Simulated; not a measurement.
# interstitial Li in Mg: molecular dynamics

The plan is to see whether the interstitial stays in its void or moves on. The start is relaxed first. Runs: 190 steps of 1 fs at constant energy, with velocities drawn for 2400 K; 260 steps of 1.5 fs at constant energy, with velocities drawn for 1680 K. The host cell (hcp) has 12 atoms; the extra atom is the last.

Program: an electronic-structure code. Level of theory: DFT PBE, plane waves, PAW, scalar-relativistic, no spin polarisation. These are calculated values, not measurements.

## (1) Starting point

The cell holds 13 atoms (LiMg12): a = 6.420 Å, b = 9.630 Å, c = 5.213 Å, α = 90.00°, β = 90.00°, γ = 120.00°.

Structure file:

```
CELL_PARAMETERS angstrom
6.42000 0.00000 0.00000
-4.81500 8.33982 0.00000
0.00000 0.00000 5.21304
ATOMIC_POSITIONS crystal
Mg 0.00000 0.00000 0.00000
Mg 0.16667 0.22222 0.50000
Mg 0.00000 0.33333 0.00000
Mg 0.16667 0.55556 0.50000
Mg 0.00000 0.66667 0.00000
Mg 0.16667 0.88889 0.50000
Mg 0.50000 0.00000 0.00000
Mg 0.66667 0.22222 0.50000
Mg 0.50000 0.33333 0.00000
Mg 0.66667 0.55556 0.50000
Mg 0.50000 0.66667 0.00000
Mg 0.66667 0.88889 0.50000
Li 0.67291 0.89046 0.12547
```

## (2) Preparing the start

Input file input.yaml:

```yaml
crystal:
  lattice:
    - [6.42, 0.0, 0.0]
    - [-4.815, 8.339825, 0.0]
    - [0.0, 0.0, 5.21304]
  atoms:
    - { symbol: Mg, position: [0.0, 0.0, 0.0] }
    - { symbol: Mg, position: [0.1666667, 0.2222222, 0.5] }
    - { symbol: Mg, position: [0.0, 0.3333333, 0.0] }
    - { symbol: Mg, position: [0.1666667, 0.5555556, 0.5] }
    - { symbol: Mg, position: [0.0, 0.6666667, 0.0] }
    - { symbol: Mg, position: [0.1666667, 0.8888889, 0.5] }
    - { symbol: Mg, position: [0.5, 0.0, 0.0] }
    - { symbol: Mg, position: [0.6666667, 0.2222222, 0.5] }
    - { symbol: Mg, position: [0.5, 0.3333333, 0.0] }
    - { symbol: Mg, position: [0.6666667, 0.5555556, 0.5] }
    - { symbol: Mg, position: [0.5, 0.6666667, 0.0] }
    - { symbol: Mg, position: [0.6666667, 0.8888889, 0.5] }
    - { symbol: Li, position: [0.6729099, 0.890459, 0.1254652] }
basis:
  ecutwfc: 420.0
kpoints:
  mp_grid: { grid: [3, 2, 3] }
hamiltonian:
  xc: pbe
scf:
  occupations: { method: fermi_dirac, width: 0.1 }
  lower_state_search: "off"
relax:
  f_tol: 0.08
  max_steps: 25
  adjacent_minimum: "off"
```

The run is started by

```bash
$ dft run input.yaml --threads 2 --pin off --max-ram 5120MiB --backend cpu --events-out ev --progress --plain --runs-dir out
```

The program printed (excerpt; [...] marks lines left out):

```text
Warning: RAYON_NUM_THREADS=2 ignored (pool sized by the plan → 2); use --threads N
[...]
Pseudopotentials: kind: paw
Pseudopotential: Mg, paw, valence charge 10, recommended cutoff 420 eV (normal), Mg.paw
Pseudopotential: Li, paw, valence charge 3, recommended cutoff 420 eV (normal), Li.paw
Functional definition: PBE
[...]
Crystal: 13 atoms, lattice volume = 279.115 Å³
Basis set: ecut = 420 eV, 5487 PW (Γ), exchange–correlation on 90×144×72 points (8 copies of the dense FFT grid, shifted against one another)
Bands: 75, of which v1, the nominal top of the filled ones, is band 62 counted from 1 (61 counted from 0)
Symmetry: 1 space group operations
Space group: P1 (ITA 1), of the structure as read, at distance tolerance 6.5e-5 Å
[...]
relax step   1: F+E_penalty+E_count = -23285.23634965 eV  Δ(F+E_penalty+E_count) = +0.000e0 eV  max|allowed force component| = 3.624e0 eV/Å  Δτ_max = 0.0000 Å  (6 SCF iters, dr2 threshold 1.00e-4 eV, accepted)
[...]
relax step   4: F+E_penalty+E_count = -23288.17711411 eV  Δ(F+E_penalty+E_count) = -4.665e-1 eV  max|allowed force component| = 6.105e-1 eV/Å  Δτ_max = 0.1948 Å  (5 SCF iters, dr2 threshold 1.00e-4 eV, accepted)
[...]
relax step   5: F+E_penalty+E_count = -23288.38931082 eV  Δ(F+E_penalty+E_count) = -2.122e-1 eV  max|allowed force component| = 1.665e-1 eV/Å  Δτ_max = 0.1956 Å  (4 SCF iters, dr2 threshold 7.54e-5 eV, accepted)
[...]
SCF iter   7: F=-23288.472032 eV  HF=-23288.472032 eV  |F-HF|=4.86e-9  |Δ(HF+E_count)|=   2.46e-8  Δρ=1.36e-6  dr2=9.32e-9  ethr=8.13e-11  ⟨swp⟩=4.0  Hψ=2153  notcnv=0
[...]
```

## (3) The log goes on: start relaxed

The log, continued:

```text
relax step   6: F+E_penalty+E_count = -23288.47203162 eV  Δ(F+E_penalty+E_count) = -8.272e-2 eV  max|allowed force component| = 1.106e-1 eV/Å  Δτ_max = 0.2000 Å  (7 SCF iters, accepted)
SCF iter   1: F=—  HF=-23288.551848 eV  |F-HF|=—  |Δ(HF+E_count)|=         —  Δρ=2.29e-3  dr2=7.49e-2  ethr=5.65e-4  ⟨swp⟩=4.2  Hψ=1736  notcnv=0  defer=13
preconditioner: auto → Kerker (q_TF=auto, 2.380 Å⁻¹)  [metal: Δε(μ)=0.080 eV  Ē_g=5.013 eV  σ=0.100 eV  W_gap=0.20  n_scr=64 (ndim 8)  ℏωp=11.1 eV  f_vac=0.000  D(μ)=7.79/eV (n_scr^D=44)]
SCF iter   2: F=—  HF=-23288.545480 eV  |F-HF|=—  |Δ(HF+E_count)|=   6.37e-3  Δρ=1.55e-3  dr2=3.39e-2  ethr=6.09e-5  ⟨swp⟩=1.1  Hψ=871  notcnv=0  defer=12
SCF iter   3: F=—  HF=-23288.539424 eV  |F-HF|=—  |Δ(HF+E_count)|=   6.06e-3  Δρ=2.03e-4  dr2=3.32e-4  ethr=2.75e-5  ⟨swp⟩=2.0  Hψ=834  notcnv=0  defer=12
SCF iter   4: F=—  HF=-23288.539358 eV  |F-HF|=—  |Δ(HF+E_count)|=   6.56e-5  Δρ=7.92e-5  dr2=3.02e-5  ethr=2.70e-7  ⟨swp⟩=2.0  Hψ=930  notcnv=0  defer=12
SCF iter   5: F=—  HF=-23288.539324 eV  |F-HF|=—  |Δ(HF+E_count)|=   3.36e-5  Δρ=1.67e-5  dr2=1.44e-6  ethr=2.46e-8  ⟨swp⟩=2.0  Hψ=1263  notcnv=0  defer=12
SCF iter   6: F=—  HF=-23288.539324 eV  |F-HF|=—  |Δ(HF+E_count)|=   3.77e-7  Δρ=5.10e-6  dr2=1.08e-7  ethr=8.13e-11  ⟨swp⟩=4.1  Hψ=2582  notcnv=0
SCF iter   7: F=-23288.539324 eV  HF=-23288.539324 eV  |F-HF|=3.76e-9  |Δ(HF+E_count)|=   1.61e-8  Δρ=1.24e-6  dr2=7.73e-9  ethr=8.13e-11  ⟨swp⟩=4.0  Hψ=2163  notcnv=0
SCF 7 converged in 7 iterations: F = -23288.539324 eV  dr2 = 7.73e-9
relax step   7: F+E_penalty+E_count = -23288.53932408 eV  Δ(F+E_penalty+E_count) = -6.729e-2 eV  max|allowed force component| = 1.169e-1 eV/Å  Δτ_max = 0.2000 Å  (7 SCF iters, accepted)
SCF iter   1: F=—  HF=-23288.617273 eV  |F-HF|=—  |Δ(HF+E_count)|=         —  Δρ=2.26e-3  dr2=7.17e-2  ethr=6.13e-4  ⟨swp⟩=4.3  Hψ=1766  notcnv=0  defer=12
preconditioner: auto → Kerker (q_TF=auto, 2.380 Å⁻¹)  [metal: Δε(μ)=0.073 eV  Ē_g=5.009 eV  σ=0.100 eV  W_gap=0.18  n_scr=64 (ndim 8)  ℏωp=11.1 eV  f_vac=0.000  D(μ)=7.87/eV (n_scr^D=44)]
SCF iter   2: F=—  HF=-23288.611281 eV  |F-HF|=—  |Δ(HF+E_count)|=   5.99e-3  Δρ=1.51e-3  dr2=3.06e-2  ethr=5.83e-5  ⟨swp⟩=1.0  Hψ=870  notcnv=0  defer=12
SCF iter   3: F=—  HF=-23288.605880 eV  |F-HF|=—  |Δ(HF+E_count)|=   5.40e-3  Δρ=2.18e-4  dr2=4.75e-4  ethr=2.49e-5  ⟨swp⟩=2.0  Hψ=834  notcnv=0  defer=12
SCF iter   4: F=—  HF=-23288.605779 eV  |F-HF|=—  |Δ(HF+E_count)|=   1.00e-4  Δρ=7.90e-5  dr2=3.07e-5  ethr=3.86e-7  ⟨swp⟩=2.0  Hψ=883  notcnv=0  defer=12
SCF iter   5: F=—  HF=-23288.605777 eV  |F-HF|=—  |Δ(HF+E_count)|=   2.19e-6  Δρ=1.69e-5  dr2=1.49e-6  ethr=2.50e-8  ⟨swp⟩=2.2  Hψ=1289  notcnv=0  defer=12
SCF iter   6: F=—  HF=-23288.605777 eV  |F-HF|=—  |Δ(HF+E_count)|=   3.91e-7  Δρ=5.18e-6  dr2=1.02e-7  ethr=1.21e-9  ⟨swp⟩=2.0  Hψ=1306  notcnv=0  defer=12
SCF iter   7: F=-23288.605777 eV  HF=-23288.605777 eV  |F-HF|=4.35e-9  |Δ(HF+E_count)|=   6.98e-9  Δρ=1.16e-6  dr2=7.94e-9  ethr=8.13e-11  ⟨swp⟩=4.0  Hψ=2172  notcnv=0
SCF 8 converged in 7 iterations: F = -23288.605777 eV  dr2 = 7.94e-9
relax step   8: F+E_penalty+E_count = -23288.60577680 eV  Δ(F+E_penalty+E_count) = -6.645e-2 eV  max|allowed force component| = 1.306e-1 eV/Å  Δτ_max = 0.1952 Å  (7 SCF iters, accepted)
SCF iter   1: F=—  HF=-23288.686851 eV  |F-HF|=—  |Δ(HF+E_count)|=         —  Δρ=2.42e-3  dr2=7.41e-2  ethr=7.93e-4  ⟨swp⟩=4.1  Hψ=1763  notcnv=0  defer=11
preconditioner: auto → Kerker (q_TF=auto, 2.380 Å⁻¹)  [metal: Δε(μ)=0.054 eV  Ē_g=5.004 eV  σ=0.100 eV  W_gap=0.13  n_scr=64 (ndim 8)  ℏωp=11.1 eV  f_vac=0.000  D(μ)=7.94/eV (n_scr^D=50)]
SCF iter   2: F=—  HF=-23288.682080 eV  |F-HF|=—  |Δ(HF+E_count)|=   4.77e-3  Δρ=1.60e-3  dr2=3.07e-2  ethr=6.03e-5  ⟨swp⟩=1.0  Hψ=870  notcnv=0  defer=11
SCF iter   3: F=—  HF=-23288.677705 eV  |F-HF|=—  |Δ(HF+E_count)|=   4.38e-3  Δρ=2.66e-4  dr2=6.58e-4  ethr=2.49e-5  ⟨swp⟩=2.0  Hψ=826  notcnv=0  defer=11
SCF iter   4: F=—  HF=-23288.677559 eV  |F-HF|=—  |Δ(HF+E_count)|=   1.46e-4  Δρ=8.45e-5  dr2=3.54e-5  ethr=5.35e-7  ⟨swp⟩=2.0  Hψ=874  notcnv=0  defer=11
SCF iter   5: F=-23288.677554 eV  HF=-23288.677556 eV  |F-HF|=1.26e-6  |Δ(HF+E_count)|=   3.30e-6  Δρ=1.83e-5  dr2=1.87e-6  ethr=1.39e-8  ⟨swp⟩=4.0  Hψ=2178  notcnv=0
SCF 9 converged in 5 iterations: F = -23288.677554 eV  dr2 = 1.87e-6
relax step   9: F+E_penalty+E_count = -23288.67755444 eV  Δ(F+E_penalty+E_count) = -7.178e-2 eV  max|allowed force component| = 8.623e-2 eV/Å  Δτ_max = 0.2000 Å  (5 SCF iters, dr2 threshold 1.71e-5 eV, accepted)
SCF iter   1: F=—  HF=-23288.718044 eV  |F-HF|=—  |Δ(HF+E_count)|=         —  Δρ=2.28e-3  dr2=6.07e-2  ethr=5.76e-4  ⟨swp⟩=5.0  Hψ=1826  notcnv=0  defer=7
preconditioner: auto → Kerker (q_TF=auto, 2.380 Å⁻¹)  [metal: Δε(μ)=0.053 eV  Ē_g=5.009 eV  σ=0.100 eV  W_gap=0.13  n_scr=64 (ndim 8)  ℏωp=11.1 eV  f_vac=0.000  D(μ)=7.94/eV (n_scr^D=50)]
SCF iter   2: F=—  HF=-23288.714434 eV  |F-HF|=—  |Δ(HF+E_count)|=   3.61e-3  Δρ=1.52e-3  dr2=2.61e-2  ethr=4.94e-5  ⟨swp⟩=1.0  Hψ=870  notcnv=0  defer=7
SCF iter   3: F=—  HF=-23288.710969 eV  |F-HF|=—  |Δ(HF+E_count)|=   3.46e-3  Δρ=2.37e-4  dr2=4.13e-4  ethr=2.12e-5  ⟨swp⟩=2.0  Hψ=827  notcnv=0  defer=7
SCF iter   4: F=—  HF=-23288.710881 eV  |F-HF|=—  |Δ(HF+E_count)|=   8.89e-5  Δρ=8.09e-5  dr2=3.10e-5  ethr=3.36e-7  ⟨swp⟩=2.0  Hψ=883  notcnv=0  defer=7
SCF iter   5: F=—  HF=-23288.710826 eV  |F-HF|=—  |Δ(HF+E_count)|=   5.49e-5  Δρ=1.84e-5  dr2=1.82e-6  ethr=2.52e-8  ⟨swp⟩=2.1  Hψ=1335  notcnv=0  defer=7
SCF iter   6: F=-23288.710825 eV  HF=-23288.710825 eV  |F-HF|=2.49e-8  |Δ(HF+E_count)|=   4.68e-7  Δρ=5.13e-6  dr2=9.27e-8  ethr=8.13e-11  ⟨swp⟩=3.0  Hψ=3339  notcnv=0
SCF 10 converged in 6 iterations: F = -23288.710825 eV  dr2 = 9.27e-8
relax step  10: F+E_penalty+E_count = -23288.71082516 eV  Δ(F+E_penalty+E_count) = -3.327e-2 eV  max|allowed force component| = 3.625e-2 eV/Å  Δτ_max = 0.1665 Å  (6 SCF iters, accepted)
SCF converged after 6 iterations
Free energy (F): -23288.710825 eV
Harris-Foulkes:  -23288.710825 eV  (|F-HF|=2.49e-8)
Internal energy: -23288.449607 eV  (E = F + TS)
E sigma→0 (E₀):  -23288.580216 eV
Entropy (-TS):   -0.261218 eV (-20.094 meV/atom)
Fermi energy:    5.740693 eV
--- Per-component energies (eV) ---
  E_band       = -4347.268119
  E_kinetic    = 925.090408
  E_local      = -19561.727357  (includes V_loc(G=0)·N_el)
  E_nonlocal   = 1115.755382
  E_hartree    = 6989.395703
  E_xc         = -353.753809
  E_vxc        = -456.459961  (∫ρ·V_xc dr)
  E_paw        = -3529.905449  (= ΣΔE_a)
  E_vpaw       = -348.711409  (= ΣTr[D̂ρ^β])
  E_aug_tail   = -0.000027  (compensation charges beyond the density's cutoff)
  E_ewald      = -8873.304457
  E_smearing   = -0.261218  (= −TS)
  E_closure    = -0.000000  (closes the sum)
  Σ components = -23288.710825   (vs F -23288.710825, Δ=0.00e0)
--- Forces (eV/Å), atoms counted from 1 ---
  atom   1  Mg     0.00834695     0.00312967     0.00698344
  atom   2  Mg    -0.00721058    -0.00829410    -0.00650311
  atom   3  Mg     0.00661390     0.00595133     0.00258618
  atom   4  Mg    -0.00049814    -0.00787950    -0.00620332
  atom   5  Mg    -0.00020646     0.00280068     0.00836687
  atom   6  Mg    -0.00030433     0.00228675    -0.00623709
  atom   7  Mg    -0.00751514    -0.00584276     0.00015135
  atom   8  Mg    -0.00278296     0.00419291    -0.00290616
  atom   9  Mg    -0.00159341    -0.00119240     0.00832639
  atom  10  Mg    -0.00305673    -0.00315576     0.00471733
  atom  11  Mg    -0.01607426     0.00331755     0.00021789
  atom  12  Mg    -0.01198011     0.01044015     0.00280064
  atom  13  Li     0.03624407    -0.00572114    -0.01229795
  max |Σ_I F_I| component: 3.34e-5 eV/Å
--- Relaxed structure (10 steps of the walk, 10 accepted, 0 SCFs on fresh bases) ---
  F+E_penalty+E_count = -23288.71082516 eV   max|allowed force component| = 3.625e-2 eV/Å
  atoms:
    - { symbol: Mg, position: [0.10466866566660502, 0.05481610358534897, -0.03539135719585963] }
    - { symbol: Mg, position: [0.15878997534992953, 0.24023446529573522, 0.4762736409339601] }
    - { symbol: Mg, position: [-0.03818282979641813, 0.31222502132650015, -0.015705260536439367] }
    - { symbol: Mg, position: [0.14567566143387295, 0.5633872633539581, 0.4420027899662069] }
    - { symbol: Mg, position: [-0.0052406421086477195, 0.6795774830925324, -0.035229040474851724] }
    - { symbol: Mg, position: [0.15441894285615854, 0.8946889691017523, 0.49227840425715597] }
    - { symbol: Mg, position: [0.5094761321611001, -0.007455418459864303, 0.06778258593010966] }
    - { symbol: Mg, position: [0.6357217782652144, 0.22491648878667317, 0.516673013629941] }
    - { symbol: Mg, position: [0.5308821558757755, 0.35837083211134907, 0.009656132139983935] }
    - { symbol: Mg, position: [0.6577300977242467, 0.5627034717065947, 0.48681312761393125] }
    - { symbol: Mg, position: [0.4031787258847264, 0.6099297381301418, -0.07153581096674617] }
    - { symbol: Mg, position: [0.668193599410031, 0.9106882760376303, 0.6129141650449199] }
    - { symbol: Li, position: [0.7475978372774051, 0.8197097059316479, 0.1789328096576875] }
```

Wall time 73 s (2 threads of AMD EPYC 7R43 (Zen 3), shared host); peak memory 0.66 GiB.

Relaxation path:

| step | energy from step 1 (eV/cell) | largest force component (eV/Å) |
| --- | --- | --- |
| 1 | 0.0000 | 3.6237 |
| 2 | -1.4240 | 2.3804 |
| 3 | -2.4743 | 1.3570 |
| 4 | -2.9408 | 0.6105 |
| 5 | -3.1530 | 0.1665 |
| 6 | -3.2357 | 0.1106 |
| 7 | -3.3030 | 0.1169 |
| 8 | -3.3694 | 0.1306 |
| 9 | -3.4412 | 0.0862 |
| 10 | -3.4745 | 0.0362 |

Step 1 is the start.

The atom that moved most is Li13, by 1.05 Å.

[end of part 1 of 3]
